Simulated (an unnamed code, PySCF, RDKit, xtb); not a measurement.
# C4H5GaN2: which of the isomers drawn lies lowest?

A sample of isomers of C4H5GaN2 is drawn. Aim: find which of them has the lowest free energy at 298.15 K, then its properties. The sample is small against all isomers, and the most stable one of this formula need not be in it.

Plan: many cheap relaxations first (GFN2-xTB), then density-functional screening, relaxation at r2SCAN-D4/def2-SVP, vibrations (at GFN2-xTB) and a final energy. The numbers are computed, not measured.

### Step 1. Possible bonding patterns

Isomers were taken from a list of plausible structures; this is a sample, not all of them. That gives 3 candidates.

```csv
label,SMILES,spin
c172,N#C[CH2][GaH][CH2]C#N,singlet
c195,[CH3][Ga]([C]#N)[CH2]C#N,singlet
c763,[CH3][GaH][CH](C#N)C#N,singlet
```

Candidates are built by distance geometry, with a force field where one applies, in up to four conformers (letters a to d).

### Step 2. Cheap relaxation of all starts

All 3 starts are relaxed the same way. One of them, c763a (taken from a list of positional isomers, embedded by distance geometry and UFF), in full:

Input file start.xyz:

```xyz
12
c763a
C      2.065214     0.430938     1.328470
C     -1.194078     1.010918     0.403270
C     -0.624397     2.140056    -0.417392
C     -1.193387    -0.245323    -0.355580
Ga     0.510283    -0.206053     1.575284
N     -0.248093     2.953831    -1.079841
N     -1.099324    -1.227746    -0.985442
H      2.949970     0.178282     1.935453
H      1.877541    -0.354813     0.582874
H      2.215014     1.414817     0.838513
H      0.005872     0.721054     2.512882
H     -2.244038     1.245866     0.652011
```

The run is started by

```console
$ xtb start.xyz --gfn 2 --opt
```

What it wrote, cut to the lines that bear on the results:

```text
* xtb version 6.7.1
[...]
          :  # basis functions                  39          :
[...]
          :  # electrons                        34          :
[...]
          :  Hamiltonian                  GFN2-xTB          :
[...]
          :  net charge                          0          :
          :  unpaired electrons                  0          :
[...]
   *** convergence criteria satisfied after 17 iterations ***
[...]
   *** GEOMETRY OPTIMIZATION CONVERGED AFTER 24 ITERATIONS ***
[...]
   *** convergence criteria satisfied after 3 iterations ***
[...]
         ::                     SUMMARY                     ::
         :::::::::::::::::::::::::::::::::::::::::::::::::::::
         :: total energy             -18.035304947733 Eh    ::
         :: gradient norm              0.000729796558 Eh/a0 ::
         :: HOMO-LUMO gap              4.118786874273 eV    ::
         ::.................................................::
         :: SCC energy               -18.364787557132 Eh    ::
         :: -> isotropic ES            0.033709267503 Eh    ::
         :: -> anisotropic ES          0.002183826164 Eh    ::
         :: -> anisotropic XC          0.031203381683 Eh    ::
         :: -> dispersion             -0.008417525687 Eh    ::
         :: repulsion energy           0.329482609399 Eh    ::
         :: add. restraining           0.000000000000 Eh    ::
         :: total charge              -0.000000000000 e     ::
         :::::::::::::::::::::::::::::::::::::::::::::::::::::
[...]
        17        2.0000           -0.4149806             -11.2922 (HOMO)
        18                         -0.2636180              -7.1734 (LUMO)
[...]
     #   Z          covCN         q      C6AA      α(0)
     1   6 C        3.629    -0.167    24.221     7.088
     2   6 C        3.707    -0.072    22.025     6.708
     3   6 C        2.053     0.127    27.878     8.528
     4   6 C        1.999     0.126    27.961     8.540
     5  31 Ga       2.796     0.168   214.465    32.841
     6   7 N        0.911    -0.253    26.588     7.458
     7   7 N        0.911    -0.254    26.605     7.460
     8   1 H        0.924     0.089     1.894     2.152
     9   1 H        0.924     0.098     1.807     2.102
    10   1 H        0.924     0.095     1.827     2.114
    11   1 H        0.893    -0.051     4.131     3.181
    12   1 H        0.924     0.096     1.826     2.113
[...]
     #   Z sym  total        # sym  WBO       # sym  WBO       # sym  WBO
 ---------------------------------------------------------------------------
     1   6 C    3.984 --     5 Ga   0.970     8 H    0.926    10 H    0.919
                             9 H    0.916    11 H    0.144
     2   6 C    3.956 --     4 C    1.050     3 C    1.049    12 H    0.884
                             5 Ga   0.636
     3   6 C    3.952 --     6 N    2.752     2 C    1.049
     4   6 C    3.952 --     7 N    2.762     2 C    1.050
     5  31 Ga   2.907 --     1 C    0.970    11 H    0.752     2 C    0.636
     6   7 N    3.021 --     3 C    2.752
     7   7 N    3.019 --     4 C    2.762
     8   1 H    0.992 --     1 C    0.926
     9   1 H    0.990 --     1 C    0.916
    10   1 H    0.991 --     1 C    0.919
    11   1 H    0.997 --     5 Ga   0.752     1 C    0.144
[...]
molecular dipole:
                 x           y           z       tot (Debye)
 q only:        0.628      -0.098       1.178
   full:        0.284      -0.045       1.578       4.077
molecular quadrupole (traceless):
[...]
          | TOTAL ENERGY              -18.035304947733 Eh   |
          | GRADIENT NORM               0.000729796558 Eh/α |
          | HOMO-LUMO GAP               4.118786874273 eV   |
           -------------------------------------------------
[...]
```

### Step 3. The minima found

3 of the 3 relaxations converged. 3 distinct structures remain:

```csv
label,start,SMILES after,spin,energy (kcal/mol)
c172a,drawn,N#C[CH2][GaH][CH2]C#N,singlet,0.0
c763a,drawn,[CH3][GaH][CH](C#N)C#N,singlet,1.1
c195a,drawn,[CH3][Ga]([C]#N)[CH2]C#N,singlet,6.2
```

### Step 4. Second filter: single points

A choice of the minima (the low ones first, few conformers of a pattern, up to a cap) and the lowest that fell apart get a single point at r2SCAN-D4/def2-SVP on the tight-binding geometry, and one at HF/STO-3G for comparison. The lowest singlets are also tried as triplets at the same geometry (label ending in t). The first, c172a:

Input file input.yaml:

```yaml
crystal:
  periodic: [false, false, false]
  atoms:
    - {symbol: C, position_ang: [-2.045167, 0.266685, -1.287637]}
    - {symbol: C, position_ang: [-1.691969, 1.617837, -0.983821]}
    - {symbol: C, position_ang: [1.250338, -0.275963, -0.472108]}
    - {symbol: C, position_ang: [0.670967, -0.224251, 0.834501]}
    - {symbol: Ga, position_ang: [0.362475, 1.449843, -1.185575]}
    - {symbol: N, position_ang: [-2.229073, -0.833601, -1.555280]}
    - {symbol: N, position_ang: [0.158786, -0.085432, 1.852101]}
    - {symbol: H, position_ang: [-2.161910, 2.314178, -1.685568]}
    - {symbol: H, position_ang: [-1.992850, 1.861118, 0.040047]}
    - {symbol: H, position_ang: [1.222461, 2.630565, -1.824187]}
    - {symbol: H, position_ang: [2.342494, -0.252686, -0.417075]}
    - {symbol: H, position_ang: [0.916097, -1.179115, -0.992234]}
basis:
  gaussian: {orbitals: def2-SVP}
total_charge: 0
hamiltonian: {xc: {name: r2SCAN}, dispersion: d4}
scf: {lower_state_search: off}
output: {orbitals: {seedname: orbitals}}
```

The run is started by

```console
$ dft run input.yaml --threads 2 --pin off --max-ram 5220MiB --events-out events.jsonl --progress --plain --runs-dir runs
```

What it wrote, cut to the lines that bear on the results:

```text
Warning: RAYON_NUM_THREADS=2 ignored (pool sized by the plan → 2); use --threads N
Functional definition: r2SCAN
  name "r2SCAN"
[...]
1621 factors; their error is unknown
[...]
mean field -59569.40676851 eV, -2189.1353211486 hartree, gradient 2.7e-6 eV, S^2 0.000000; 0 other end points of the search recorded, 0 dependent functions left out
reference -59569.40677907 eV, -2189.1353215368 hartree; 37, 37 occupied and 104, 104 virtual orbitals, 1621 factors
Total energy: -59569.48878535 eV, -2189.1383352120 hartree
Checks for a lower state left out: stability, starts, cluster_reference, orbital_swaps, neighbouring_geometries, increment
```

Wall time 6.7 s (2 threads of Intel Xeon at 2.50GHz (Skylake/Cascade Lake), shared host).

Relative energies in kcal/mol, each column from its lowest structure that stays in one piece:

```
 label                    SMILES     spin  GFN2-xTB  HF/STO-3G  r2SCAN-D4/def2-SVP
 c195a  [CH3][Ga]([C]#N)[CH2]C#N  singlet       6.2        0.0                 0.0
 c172a     N#C[CH2][GaH][CH2]C#N  singlet       0.0       26.5                11.2
 c763a    [CH3][GaH][CH](C#N)C#N  singlet       1.1       26.6                15.1
c195at  [CH3][Ga]([C]#N)[CH2]C#N  triplet         –          –                99.0
c172at     N#C[CH2][GaH][CH2]C#N  triplet         –          –               106.9
c763at    [CH3][GaH][CH](C#N)C#N  triplet         –          –               113.2
```

### Step 5. Third filter: density-functional geometries

3 candidates are relaxed at r2SCAN-D4/def2-SVP (chosen among the lowest in one piece). The first, c195a:

Input file input.yaml:

```yaml
crystal:
  periodic: [false, false, false]
  atoms:
    - {symbol: C, position_ang: [-1.904764, 1.649442, -1.192619]}
    - {symbol: C, position_ang: [0.223178, -0.614016, -2.840867]}
    - {symbol: C, position_ang: [1.070501, 0.009787, 0.336288]}
    - {symbol: C, position_ang: [0.524164, 0.729527, 1.437813]}
    - {symbol: Ga, position_ang: [-0.286587, 0.427742, -1.187952]}
    - {symbol: "N", position_ang: [0.524627, -1.208242, -3.777360]}
    - {symbol: N, position_ang: [0.015790, 1.337152, 2.267985]}
    - {symbol: H, position_ang: [-1.994290, 2.114264, -0.206914]}
    - {symbol: H, position_ang: [-1.803425, 2.432166, -1.949621]}
    - {symbol: H, position_ang: [-2.818599, 1.087832, -1.406441]}
    - {symbol: H, position_ang: [1.116861, -1.064425, 0.550355]}
    - {symbol: H, position_ang: [2.077115, 0.369853, 0.093983]}
basis:
  gaussian:
    orbitals: def2-SVP
hamiltonian:
  xc: {name: r2SCAN}
  dispersion: d4
scf:
  lower_state_search: "off"
relax:
  f_tol: 0.006
```

The run is started by

```console
$ dft run input.yaml --threads 2 --pin off --max-ram 5220MiB --events-out events.jsonl --progress --plain --runs-dir runs
```

What it wrote, cut to the lines that bear on the results:

```text
Warning: RAYON_NUM_THREADS=2 ignored (pool sized by the plan → 2); use --threads N
[...]
Functional definition: r2SCAN
  name "r2SCAN"
[...]
1621 factors; their error is unknown
[...]
mean field -59569.90262156 eV, -2189.1535434120 hartree, gradient 2.6e-6 eV, S^2 0.000000; 0 other end points of the search recorded, 0 dependent functions left out
[...]
reference -59569.90263194 eV, -2189.1535437936 hartree; 37, 37 occupied and 104, 104 virtual orbitals, 1621 factors
relax step   1: F+E_penalty+E_count = -59569.97444150 eV  Δ(F+E_penalty+E_count) = +0.000e0 eV  max|allowed force component| = 2.469e0 eV/Å  Δτ_max = 0.0000 Å  (20 SCF iters, accepted)
[...]
relax step   4: F+E_penalty+E_count = -59570.22134453 eV  Δ(F+E_penalty+E_count) = -1.962e-3 eV  max|allowed force component| = 3.455e-2 eV/Å  Δτ_max = 0.0228 Å  (23 SCF iters, accepted)
[...]
Atom 3 at     0.545447     0.785438     1.491013 Å, force    -0.001512    -0.000412    -0.000918 eV/Å
Atom 4 at    -0.292121     0.420306    -1.204281 Å, force     0.000021     0.002324     0.000339 eV/Å
Atom 5 at     0.539889    -1.138839    -3.772252 Å, force     0.000522     0.000055    -0.000388 eV/Å
Atom 6 at     0.169496     1.400979     2.406205 Å, force     0.001082    -0.000723    -0.001043 eV/Å
Atom 7 at    -1.985239     2.043803    -0.202861 Å, force     0.001694    -0.001501     0.000373 eV/Å
Atom 8 at    -1.728783     2.370012    -1.949138 Å, force     0.000284    -0.000120    -0.000530 eV/Å
Atom 9 at    -2.745033     1.004573    -1.453931 Å, force    -0.000527     0.000188     0.000026 eV/Å
Atom 10 at     0.952123    -1.030522     0.501609 Å, force     0.000253     0.000952     0.000546 eV/Å
Atom 11 at     1.966194     0.331002     0.002061 Å, force    -0.000824    -0.000252     0.000599 eV/Å
Dipole moment:    -0.136881     0.067125    -0.092845 e Å
Checks for a lower state left out: stability, starts, cluster_reference, orbital_swaps, neighbouring_geometries, increment
```

It took 2 min on 2 threads of Intel Xeon at 2.50GHz (Skylake/Cascade Lake), shared host.

Energy change by step (eV): 0.0000, -0.2161, -0.2449, -0.2469, -0.2474, -0.2478, -0.2479, -0.2479, -0.2479, -0.2479, -0.2479, -0.2479.

After the run. Bond lengths: C3–C4 1.444 Å, C1–Ga5 1.937 Å, C2–Ga5 1.950 Å, C3–Ga5 1.987 Å, C2–N6 1.167 Å, C4–N7 1.165 Å, C1–H8 1.099 Å, C1–H9 1.102 Å, C1–H10 1.102 Å, C3–H11 1.104 Å, C3–H12 1.104 Å. Some angles: C3–C4–N7 176.4°, C4–C3–Ga5 111.1°, C1–Ga5–C2 121.1°, C1–Ga5–C3 127.0°, C2–Ga5–C3 111.9°, Ga5–C2–N6 179.5°, C4–C3–H11 110.9°, C4–C3–H12 110.9°, Ga5–C3–H11 108.6°, Ga5–C3–H12 108.6°.

### Step 6. After refinement

```csv
label,spin,r2SCAN-D4/def2-SVP (kcal/mol),"r2SCAN-D4/def2-SVP, relaxed (kcal/mol)",time
c195a,singlet,0.0,0.0,2 min
c172a,singlet,11.2,11.0,4.2 min
c763a,singlet,15.1,16.2,2.2 min
```

c195a: Bond lengths: C3–C4 1.444 Å, C1–Ga5 1.937 Å, C2–Ga5 1.950 Å, C3–Ga5 1.987 Å, C2–N6 1.167 Å, C4–N7 1.165 Å, C1–H8 1.099 Å, C1–H9 1.102 Å, C1–H10 1.102 Å, C3–H11 1.104 Å, C3–H12 1.104 Å. Some angles: C3–C4–N7 176.4°, C4–C3–Ga5 111.1°, C1–Ga5–C2 121.1°, C1–Ga5–C3 127.0°, C2–Ga5–C3 111.9°, Ga5–C2–N6 179.5°, C4–C3–H11 110.9°, C4–C3–H12 110.9°, Ga5–C3–H11 108.6°, Ga5–C3–H12 108.6°.

c172a: Bond lengths: C1–C2 1.443 Å, C3–C4 1.444 Å, C2–Ga5 1.996 Å, C3–Ga5 1.995 Å, C1–N6 1.166 Å, C4–N7 1.168 Å, C2–H8 1.102 Å, C2–H9 1.105 Å, Ga5–H10 1.554 Å, C3–H11 1.100 Å, C3–H12 1.102 Å. Some angles: C1–C2–Ga5 109.3°, C2–C1–N6 175.2°, C3–C4–N7 172.3°, C4–C3–Ga5 96.9°, C2–Ga5–C3 113.1°, C1–C2–H8 111.2°, C1–C2–H9 110.5°, Ga5–C2–H8 110.8°, Ga5–C2–H9 107.6°, C4–C3–H11 111.5°.

c763a: Bond lengths: C2–C3 1.447 Å, C2–C4 1.447 Å, C1–Ga5 1.941 Å, C2–Ga5 2.069 Å, C3–N6 1.166 Å, C4–N7 1.166 Å, C1–H8 1.099 Å, C1–H9 1.102 Å, C1–H10 1.102 Å, Ga5–H11 1.556 Å, C2–H12 1.102 Å. Some angles: C2–C3–N6 174.3°, C3–C2–C4 115.6°, C3–C2–Ga5 104.2°, C4–C2–Ga5 104.1°, C2–C4–N7 174.3°, C1–Ga5–C2 112.5°, C3–C2–H12 111.2°, C4–C2–H12 111.2°, Ga5–C2–H12 110.0°, C1–Ga5–H11 133.5°.

### Step 7. Vibrations and thermal terms

The lowest few in one piece go on as finalists. In this search the thermal terms come from GFN2-xTB at its own nearest minimum. The first, c195a:

Input file start.xyz:

```xyz
12
c195a
C     -1.843470     1.580161    -1.189477
C      0.224141    -0.552527    -2.813967
C      0.941929     0.056695     0.309670
C      0.545447     0.785438     1.491013
Ga    -0.292121     0.420306    -1.204281
N      0.539889    -1.138839    -3.772252
N      0.169496     1.400979     2.406205
H     -1.985239     2.043803    -0.202861
H     -1.728783     2.370012    -1.949138
H     -2.745033     1.004573    -1.453931
H      0.952123    -1.030522     0.501609
H      1.966194     0.331002     0.002061
```

The run is started by

```console
$ xtb start.xyz --gfn 2 --ohess tight
```

What it wrote, cut to the lines that bear on the results:

```text
* xtb version 6.7.1
[...]
          :  # basis functions                  39          :
[...]
          :  # electrons                        34          :
[...]
          :  Hamiltonian                  GFN2-xTB          :
[...]
          :  net charge                          0          :
          :  unpaired electrons                  0          :
[...]
   *** convergence criteria satisfied after 13 iterations ***
[...]
   *** GEOMETRY OPTIMIZATION CONVERGED AFTER 13 ITERATIONS ***
[...]
   *** convergence criteria satisfied after 3 iterations ***
[...]
         ::                     SUMMARY                     ::
         :::::::::::::::::::::::::::::::::::::::::::::::::::::
         :: total energy             -18.027117758513 Eh    ::
         :: gradient norm              0.000380546056 Eh/a0 ::
         :: HOMO-LUMO gap              3.925209926578 eV    ::
         ::.................................................::
         :: SCC energy               -18.347642364824 Eh    ::
         :: -> isotropic ES            0.027414069622 Eh    ::
         :: -> anisotropic ES          0.002786120783 Eh    ::
         :: -> anisotropic XC          0.032468378173 Eh    ::
         :: -> dispersion             -0.007313556253 Eh    ::
         :: repulsion energy           0.320524606312 Eh    ::
         :: add. restraining           0.000000000000 Eh    ::
         :: total charge              -0.000000000000 e     ::
         :::::::::::::::::::::::::::::::::::::::::::::::::::::
[...]
        17        2.0000           -0.4100882             -11.1591 (HOMO)
        18                         -0.2658394              -7.2339 (LUMO)
[...]
molecular dipole:
                 x           y           z       tot (Debye)
 q only:       -0.369       0.253      -0.058
   full:       -0.277       0.231       0.067       0.932
molecular quadrupole (traceless):
[...]
          | TOTAL ENERGY              -18.027117758519 Eh   |
          | TOTAL ENTHALPY            -17.941186798740 Eh   |
          | TOTAL FREE ENERGY         -17.990110697185 Eh   |
          | GRADIENT NORM               0.000380316690 Eh/α |
[...]
```

### Step 8. Zero-point energy and free-energy terms

As xtb prints them, at 298.15 K, with its own treatment of low modes:

| label | SMILES | spin | lowest mode (cm⁻¹) | zero-point (kcal/mol) | G − E (kcal/mol) |
| --- | --- | --- | --- | --- | --- |
| c195a | [CH3][Ga]([C]#N)[CH2]C#N | singlet | 23 | 46.6 | 23.2 |
| c172a | N#C[CH2][GaH][CH2]C#N | singlet | 39 | 45.4 | 23.2 |
| c763a | [CH3][GaH][CH](C#N)C#N | singlet | 36i | 44.7 | 22.3 |

c763a keeps an imaginary mode, a small one that points to a nearly free motion; the harmonic terms are rough for it.

### Step 9. Last filter: a higher level

Single points at CCSD(T)/def2-SVP + MP2/def2-TZVPP - MP2/def2-SVP on the refined geometries decide the order.

c195a, CCSD(T)/def2-SVP:

Input file input.yaml:

```yaml
crystal:
  periodic: [false, false, false]
  atoms:
    - {symbol: C, position_ang: [-1.843470, 1.580161, -1.189477]}
    - {symbol: C, position_ang: [0.224141, -0.552527, -2.813967]}
    - {symbol: C, position_ang: [0.941929, 0.056695, 0.309670]}
    - {symbol: C, position_ang: [0.545447, 0.785438, 1.491013]}
    - {symbol: Ga, position_ang: [-0.292121, 0.420306, -1.204281]}
    - {symbol: "N", position_ang: [0.539889, -1.138839, -3.772252]}
    - {symbol: "N", position_ang: [0.169496, 1.400979, 2.406205]}
    - {symbol: H, position_ang: [-1.985239, 2.043803, -0.202861]}
    - {symbol: H, position_ang: [-1.728783, 2.370012, -1.949138]}
    - {symbol: H, position_ang: [-2.745033, 1.004573, -1.453931]}
    - {symbol: H, position_ang: [0.952123, -1.030522, 0.501609]}
    - {symbol: H, position_ang: [1.966194, 0.331002, 0.002061]}
basis:
  gaussian:
    orbitals: def2-SVP
correlation:
  method: ccsd_t
  frozen_orbitals: {Ga: 9, H: 0, "N": 1, C: 1}
```

The run is started by

```console
$ dft run input.yaml --threads 2 --pin off --max-ram 5220MiB --events-out events.jsonl --progress --plain --runs-dir runs
```

What it wrote, cut to the lines that bear on the results:

```text
Warning: RAYON_NUM_THREADS=2 ignored (pool sized by the plan → 2); use --threads N
Functional definition: HF
  name "HF"
[...]
1451 factors; integrals over basis functions are off by at most 1.1e-3 eV
[...]
mean field -59486.33514171 eV, -2186.0824951718 hartree, gradient 2.7e-6 eV, S^2 0.000000; 0 other end points of the search recorded, 0 dependent functions left out
15 core orbitals not correlated: weight in the atoms' cores, before any rotation towards them, 1.000 or more for the frozen orbitals, at most 0.000 for the correlated occupied ones
reference -59486.33514171 eV, -2186.0824951718 hartree; 22, 22 occupied and 104, 104 virtual orbitals, 1451 factors
second order -28.49755562 eV of doubles, -0.00000000 eV of singles
cycle   1  -27.94703503 eV  change    5.5e-1 eV  update   1.5e-1
[...]
cycle   9  -29.14317933 eV  change   -2.3e-5 eV  update   2.5e-5
perturbative correction -1.16948806 eV, -0.0429778934 hartree
Total energy: -59516.64780910 eV, -2187.1964651517 hartree
```

Run time: 82 s. Hardware: 2 threads of Intel Xeon at 2.50GHz (Skylake/Cascade Lake), shared host; peak memory 1.1 GiB.

### Step 10. c195a at MP2/def2-TZVPP

Input file input.yaml:

```yaml
basis:
  gaussian:
    orbitals: def2-TZVPP
crystal:
  periodic: [false, false, false]
  atoms:
    - symbol: C
      position_ang: [-1.843470, 1.580161, -1.189477]
    - symbol: C
      position_ang: [0.224141, -0.552527, -2.813967]
    - symbol: C
      position_ang: [0.941929, 0.056695, 0.309670]
    - symbol: C
      position_ang: [0.545447, 0.785438, 1.491013]
    - symbol: Ga
      position_ang: [-0.292121, 0.420306, -1.204281]
    - symbol: "N"
      position_ang: [0.539889, -1.138839, -3.772252]
    - symbol: "N"
      position_ang: [0.169496, 1.400979, 2.406205]
    - symbol: H
      position_ang: [-1.985239, 2.043803, -0.202861]
    - symbol: H
      position_ang: [-1.728783, 2.370012, -1.949138]
    - symbol: H
      position_ang: [-2.745033, 1.004573, -1.453931]
    - symbol: H
      position_ang: [0.952123, -1.030522, 0.501609]
    - symbol: H
      position_ang: [1.966194, 0.331002, 0.002061]
correlation:
  method: mp2
  frozen_orbitals: {Ga: 9, H: 0, "N": 1, C: 1}
```

The run is started by

```console
$ dft run input.yaml --threads 2 --pin off --max-ram 5220MiB --events-out events.jsonl --progress --plain --runs-dir runs
```

What it wrote:

```text
Warning: RAYON_NUM_THREADS=2 ignored (pool sized by the plan → 2); use --threads N
Functional definition: HF
  name "HF"
  exchange = exact_x
  correlation = 0
1859 factors; integrals over basis functions are off by at most 1.2e-3 eV
mean field evaluation 1: about -59494.5473 eV, gradient 5.0e1 eV
mean field evaluation 2: about -59494.9139 eV, gradient 5.0e1 eV
mean field evaluation 4: about -59501.2112 eV, gradient 7.1e0 eV
mean field evaluation 8: about -59501.3877 eV, gradient 6.1e-1 eV
mean field evaluation 16: about -59501.3891 eV, gradient 1.7e-6 eV
mean field -59501.38905539 eV, -2186.6357162954 hartree, gradient 1.7e-6 eV, S^2 0.000000; 0 other end points of the search recorded, 0 dependent functions left out
15 core orbitals not correlated: weight in the atoms' cores, before any rotation towards them, 1.000 or more for the frozen orbitals, at most 0.000 for the correlated occupied ones
reference -59501.38905539 eV, -2186.6357162954 hartree; 22, 22 occupied and 267, 267 virtual orbitals, 1859 factors
second order -33.77645373 eV of doubles, -0.00000000 eV of singles
Total energy: -59535.16550912 eV, -2187.8769780755 hartree
```

It took 37 s on 2 threads of Intel Xeon at 2.50GHz (Skylake/Cascade Lake), shared host; peak memory 0.93 GiB.

[end of part 1 of 2]
